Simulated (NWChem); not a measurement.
Two isomers of C$_{5}$H$_{8}$, each optimised at PBE0/def2-SVP with NWChem. Flexible species stand in one conformer each, which need not be the lowest. One or both are not confirmed as a minimum by frequencies.

A: C(=C)/C=C/C
B: CC=C=CC

Which is lower in energy, by how much, and how do their other properties compare?

A is lower by 12.2 kcal/mol in electronic energy.
```
                                 A      B
---------------------------  -----  -----
highest occupied level (eV)  -6.39  -7.02
orbital gap (eV)              5.85   7.79
dipole (D)                    0.68   0.22
```
